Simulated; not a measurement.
# NaNb: a trial structure relaxed, part 3 of 4

Aim: relax a trial structure of NaNb and see where it ends.

DFT PBE, scalar-relativistic, plane waves, PAW. Earlier steps stand in the parts before.

## Step 6: Variant: lower_state_search standard

input.yaml reads:

```yaml
crystal:
  lattice:
    - [0.0, 2.8634585577, 2.8634585577]
    - [2.8634585577, 0.0, 2.8634585577]
    - [2.8634585577, 2.8634585577, 0.0]
  atoms:
    - { symbol: Na, position: [0.5, 0.5, 0.5] }
    - { symbol: Nb, position: [0.0, 0.0, 0.0], spin: 1.24 }
basis:
  ecutwfc: 420
kpoints:
  mp_grid: { grid: [18, 18, 18] }
hamiltonian:
  xc: pbe
scf:
  occupations: { method: gaussian, width: 0.1 }
  lower_state_search: standard
output:
  forces: true
  eigenvalues: true
  stress: true
magnetization:
  spin_polarized: true
```

Command:

```console
dft run input.yaml --threads 1 --pin off --max-ram 2560MiB --backend cpu --events-out ev --progress --plain --runs-dir out
```

The program printed:

```text
Warning: RAYON_NUM_THREADS=1 ignored (pool sized by the plan → 1); use --threads N
Engine: dft, aarch64-unknown-linux-gnu
Pseudopotentials: kind: paw
Pseudopotential: Na, paw, valence charge 9, recommended cutoff 420 eV (normal), Na.paw
Pseudopotential: Nb, paw, valence charge 13, recommended cutoff 420 eV (normal), Nb.paw
Functional definition: PBE
  parameter kappa = 0.804
  parameter beta = 0.06672455060314922
  exchange = pbe_x(kappa = kappa, mu = beta*pi^2/3)
  correlation = pbe_c(beta = beta)
Crystal: 2 atoms, lattice volume = 46.957 Å³
Basis set: ecut = 420 eV, 941 PW (Γ), exchange–correlation on 60×60×60 points (8 copies of the dense FFT grid, shifted against one another)
Bands: 16, of which v1, the nominal top of the filled ones, is band 11 counted from 1 (10 counted from 0)
Symmetry: 48 space group operations
Space group: Fm-3m (ITA 225), of the structure as read, at distance tolerance 3.6e-5 Å
Magnetic group: BNS 225.116 (UNI 1618), of the structure as read, at distance tolerance 3.6e-5 Å
k-points: 195 of 5832
Non-local potential: Na, projectors of the file, l = 0: 3, l = 1: 2, l = 2: 1
Non-local potential: Nb, projectors of the file, l = 0: 3, l = 1: 2, l = 2: 2, l = 3: 1
PAW form: soft (Blöchl's): semilocal exchange-correlation on the pseudo side does not see the compensation charge
PAW one-centre angular grid: Na, 110 points (default); XC on 64 Gauss nodes
PAW one-centre angular grid: Nb, 590 points (default); XC on 64 Gauss nodes
Initial density: superposition of atomic densities (chi_scale 0.1, normalization cell)
Starting moments: Σ|m| = 1.24 μB on 1 of 2 sites
Initial wavefunctions: pseudopotential atomic-orbital guess
Functional: x = pbe(κ = 0.804, μ = 0.2195149727645171), c = pbe(β = 0.06672455060314922)
SCF iter   1: F=—  HF=-6034.381347 eV  |F-HF|=—  |Δ(HF+E_count)|=         —  Δρ=3.25e-2 (↑3.25e-2 ↓1.65e-2)  dr2=2.05e0  dr2_m=4.57e-2  M=0.776 μB ∫|m|=0.776 μB  β_m=0.30  ethr=3.10e-3  ⟨swp⟩=5.1  Hψ=28676  notcnv=0
Mixer restart at iter 1: flushing history
preconditioner: auto → Kerker (q_TF=auto, 2.404 Å⁻¹)  [metal: Δε(μ)=0.002 eV  Ē_g=3.818 eV  σ=0.100 eV  W_gap=0.01  n_scr=14 (ndim 8)  ℏωp=13.3 eV  f_vac=0.000  D(μ)=2.95/eV (n_scr^D=26)]
spin=Collinear: Kerker preconditioning applied to the charge; magnetization (m = ρ↑ − ρ↓) channel mixes plain (no charge-response kernel on spin).
SCF iter   2: F=—  HF=-6034.392481 eV  |F-HF|=—  |Δ(HF+E_count)|=   1.11e-2  Δρ=2.36e-2 (↑2.36e-2 ↓1.27e-2)  dr2=1.13e0  dr2_m=2.41e-2  M=0.739 μB ∫|m|=0.740 μB  β_m=0.65  ethr=3.10e-3  ⟨swp⟩=2.0  Hψ=10918  notcnv=0  defer=132
SCF iter   3: F=—  HF=-6034.180828 eV  |F-HF|=—  |Δ(HF+E_count)|=   2.12e-1  Δρ=4.92e-3 (↑4.92e-3 ↓3.68e-3)  dr2=1.88e-2  dr2_m=2.21e-3  M=0.751 μB ∫|m|=0.754 μB  β_m=0.82  ethr=3.10e-3  ⟨swp⟩=2.2  Hψ=11361  notcnv=0  defer=139
SCF iter   4: F=—  HF=-6034.224211 eV  |F-HF|=—  |Δ(HF+E_count)|=   4.34e-2  Δρ=4.37e-3 (↑4.37e-3 ↓3.36e-3)  dr2=1.29e-3  dr2_m=6.11e-3  M=0.963 μB ∫|m|=0.965 μB  β_m=0.91  ethr=8.54e-5  ⟨swp⟩=2.0  Hψ=14169  notcnv=0  defer=127
SCF iter   5: F=—  HF=-6034.235989 eV  |F-HF|=—  |Δ(HF+E_count)|=   1.18e-2  Δρ=6.01e-3 (↑6.01e-3 ↓4.63e-3)  dr2=1.22e-3  dr2_m=1.18e-2  M=1.230 μB ∫|m|=1.231 μB  β_m=0.91  ethr=5.85e-6  ⟨swp⟩=2.0  Hψ=10687  notcnv=0  defer=127
SCF iter   6: F=-6034.249480 eV  HF=-6034.249344 eV  |F-HF|=1.36e-4  |Δ(HF+E_count)|=   1.34e-2  Δρ=5.37e-3 (↑5.37e-3 ↓4.32e-3)  dr2=7.46e-4  dr2_m=9.67e-3  M=1.556 μB ∫|m|=1.557 μB  β_m=0.77  ethr=5.56e-6  ⟨swp⟩=2.0  Hψ=11528  notcnv=0  defer=127
SCF iter   7: F=-6034.260061 eV  HF=-6034.257807 eV  |F-HF|=2.25e-3  |Δ(HF+E_count)|=   8.46e-3  Δρ=9.92e-4 (↑7.45e-4 ↓9.92e-4)  dr2=7.90e-4  dr2_m=5.35e-5  M=1.893 μB ∫|m|=1.894 μB  β_m=0.89  ethr=3.39e-6  ⟨swp⟩=3.5  Hψ=15447  notcnv=0  defer=126
SCF iter   8: F=-6034.253100 eV  HF=-6034.261744 eV  |F-HF|=8.64e-3  |Δ(HF+E_count)|=   3.94e-3  Δρ=9.87e-3 (↑9.87e-3 ↓8.47e-3)  dr2=1.95e-3  dr2_m=3.51e-2  M=2.127 μB ∫|m|=2.130 μB  β_m=0.89  ethr=3.39e-6  ⟨swp⟩=3.1  Hψ=16663  notcnv=0  defer=128  recentre
SCF iter   9: F=-6034.256387 eV  HF=-6034.257824 eV  |F-HF|=1.44e-3  |Δ(HF+E_count)|=   3.92e-3  Δρ=4.96e-3 (↑4.96e-3 ↓3.84e-3)  dr2=8.72e-4  dr2_m=8.01e-3  M=1.724 μB ∫|m|=1.726 μB  β_m=0.89  ethr=3.39e-6  ⟨swp⟩=3.1  Hψ=16891  notcnv=0  defer=123  recentre
SCF iter  10: F=-6034.260454 eV  HF=-6034.260539 eV  |F-HF|=8.54e-5  |Δ(HF+E_count)|=   2.71e-3  Δρ=1.13e-3 (↑1.13e-3 ↓7.67e-4)  dr2=8.92e-5  dr2_m=3.57e-4  M=1.896 μB ∫|m|=1.897 μB  β_m=0.94  ethr=3.39e-6  ⟨swp⟩=2.1  Hψ=12718  notcnv=0  defer=114
SCF iter  11: F=-6034.260510 eV  HF=-6034.260556 eV  |F-HF|=4.60e-5  |Δ(HF+E_count)|=   1.72e-5  Δρ=8.31e-4 (↑8.31e-4 ↓6.48e-4)  dr2=2.50e-5  dr2_m=2.24e-4  M=1.946 μB ∫|m|=1.948 μB  β_m=0.97  ethr=4.05e-7  ⟨swp⟩=2.3  Hψ=10973  notcnv=0  defer=114
SCF iter  12: F=-6034.260564 eV  HF=-6034.260576 eV  |F-HF|=1.22e-5  |Δ(HF+E_count)|=   2.01e-5  Δρ=4.02e-4 (↑4.02e-4 ↓3.12e-4)  dr2=6.03e-6  dr2_m=5.24e-5  M=1.935 μB ∫|m|=1.936 μB  β_m=0.99  ethr=1.14e-7  ⟨swp⟩=2.0  Hψ=10658  notcnv=0  defer=114
SCF iter  13: F=-6034.260579 eV  HF=-6034.260580 eV  |F-HF|=7.59e-7  |Δ(HF+E_count)|=   3.86e-6  Δρ=1.03e-4 (↑1.03e-4 ↓8.02e-5)  dr2=3.82e-7  dr2_m=3.44e-6  M=1.927 μB ∫|m|=1.928 μB  β_m=0.92  ethr=2.74e-8  ⟨swp⟩=2.0  Hψ=10636  notcnv=0  defer=114
SCF iter  14: F=-6034.260580 eV  HF=-6034.260580 eV  |F-HF|=1.16e-8  |Δ(HF+E_count)|=   3.37e-7  Δρ=1.24e-5 (↑1.24e-5 ↓8.96e-6)  dr2=8.92e-9  dr2_m=4.64e-8  M=1.924 μB ∫|m|=1.926 μB  β_m=0.84  ethr=1.73e-9  ⟨swp⟩=2.0  Hψ=10687  notcnv=0  defer=114
SCF iter  15: F=-6034.260580 eV  HF=-6034.260580 eV  |F-HF|=2.64e-11  |Δ(HF+E_count)|=   3.43e-9  Δρ=6.46e-7 (↑6.46e-7 ↓3.69e-7)  dr2=2.81e-10  dr2_m=6.50e-11  M=1.924 μB ∫|m|=1.926 μB  β_m=0.83  ethr=4.06e-11  ⟨swp⟩=2.0  Hψ=10673  notcnv=0  defer=114
SCF iter  16: F=-6034.260580 eV  HF=-6034.260580 eV  |F-HF|=7.28e-12  |Δ(HF+E_count)|=  1.06e-10  Δρ=1.91e-7 (↑1.91e-7 ↓1.40e-7)  dr2=3.55e-11  dr2_m=5.31e-12  M=1.924 μB ∫|m|=1.926 μB  ethr=1.28e-12  ⟨swp⟩=2.4  Hψ=18615  notcnv=0
SCF 1 converged in 16 iterations: F = -6034.260580 eV  dr2 = 3.55e-11
at 1 of the mixer's solves, the last at iteration 5, it left a direction of its history that read negative out of its fit and stepped the other way along it
the search or the solves at the SCF's close seem to have found levels that the self-consistency loop had missed (the run counts 1). By its estimate they hold under 1e-12 electrons; where the run keeps them, the occupations were computed again with them
SCF converged after 16 iterations
Magnetization: 1.9240 μB (11.9620 up, 10.0380 down)
Absolute magnetization: 1.9257 μB (∫|ρ↑−ρ↓|, with the PAW one-centre terms)
Spin contamination: 0.0080 ħ² per cell (⟨S²⟩ above its minimum at these occupations)
Per-site moments (μB) at R_I (Å): [(0.09752454045310195, 1.1811766550512501), (1.3237128166147352, 1.1811766550512501)]
Free energy (F): -6034.260580 eV
Harris-Foulkes:  -6034.260580 eV  (|F-HF|=7.28e-12)
Internal energy: -6034.247869 eV  (E = F + TS)
E sigma→0 (E₀):  -6034.254225 eV
Entropy (-TS):   -0.012712 eV (-6.356 meV/atom)
Fermi energy:    8.125032 eV
--- Per-component energies (eV) ---
  E_band       = -367.934281
  E_kinetic    = 510.039301
  E_local      = -2236.684815  (includes V_loc(G=0)·N_el)
  E_nonlocal   = 239.557194
  E_hartree    = 762.215205
  E_xc         = -210.517166
  E_vxc        = -257.677495  (∫ρ·V_xc dr)
  E_paw        = -3337.266618  (= ΣΔE_a)
  E_vpaw       = -147.598649  (= ΣTr[D̂ρ^β])
  E_aug_tail   = -0.000028  (compensation charges beyond the density's cutoff)
  E_ewald      = -1761.590942
  E_smearing   = -0.012712  (= −TS)
  E_closure    = 0.000000  (closes the sum)
  Σ components = -6034.260580   (vs F -6034.260580, Δ=0.00e0)
--- Forces (eV/Å), atoms counted from 1 ---
  atom   1  Na     0.00000000    -0.00000000    -0.00000000
  atom   2  Nb    -0.00000000    -0.00000000     0.00000000
  max |Σ_I F_I| component: 8.14e-29 eV/Å
--- Stress (GPa, compression-positive) ---
        0.010706       0.000000      -0.000000
        0.000000       0.010706       0.000000
        0.000000       0.000000       0.010706
  P = ⅓ Tr σ = 0.0107 GPa (0.107 kbar)
--- Band table (eV; the first three rows and the last of 390) ---
  k-point 0 ↑: bands = ["-47.4442", "-43.2946", "-23.5372", "-23.5372", "-23.5372", "-15.2402", "-15.2402", "-15.2402", "3.4642", "7.7043", "7.7043", "7.7043", "7.8846", "7.8846", "16.6625", "17.5506"]
  k-point 1 ↑: bands = ["-47.4440", "-43.2946", "-23.5385", "-23.5374", "-23.5374", "-15.2410", "-15.2405", "-15.2405", "3.5153", "7.6813", "7.7226", "7.7226", "7.8834", "7.8834", "16.6877", "17.2940"]
  k-point 2 ↑: bands = ["-47.4437", "-43.2947", "-23.5421", "-23.5379", "-23.5379", "-15.2434", "-15.2416", "-15.2416", "3.6669", "7.6179", "7.7488", "7.7488", "7.9090", "7.9090", "16.3538", "17.0412"]
  k-point 194 ↓: bands = ["-46.5480", "-43.2546", "-22.5531", "-22.5481", "-22.5322", "-15.2118", "-15.2052", "-15.2040", "7.6461", "7.8690", "7.8728", "9.2799", "10.1796", "11.1914", "11.6948", "12.2016"]
```

Wall time 23 s (1 thread of Arm Neoverse V2, shared host); peak memory 0.5 GiB.

```
    run     ending  energy change  pressure (GPa)  gap (eV)  abs. moment (μB)  force (eV/Å)  cycles  time
 step 5  converged              0             0.0      0.00              1.93          0.00       -  60 s
variant  converged   0.0 meV/atom             0.0      0.00              1.93          0.00      16  23 s
```

The changed input (search for lower states) leaves the energy the same to the digits printed.

(Part 3 of 4 ends here.)
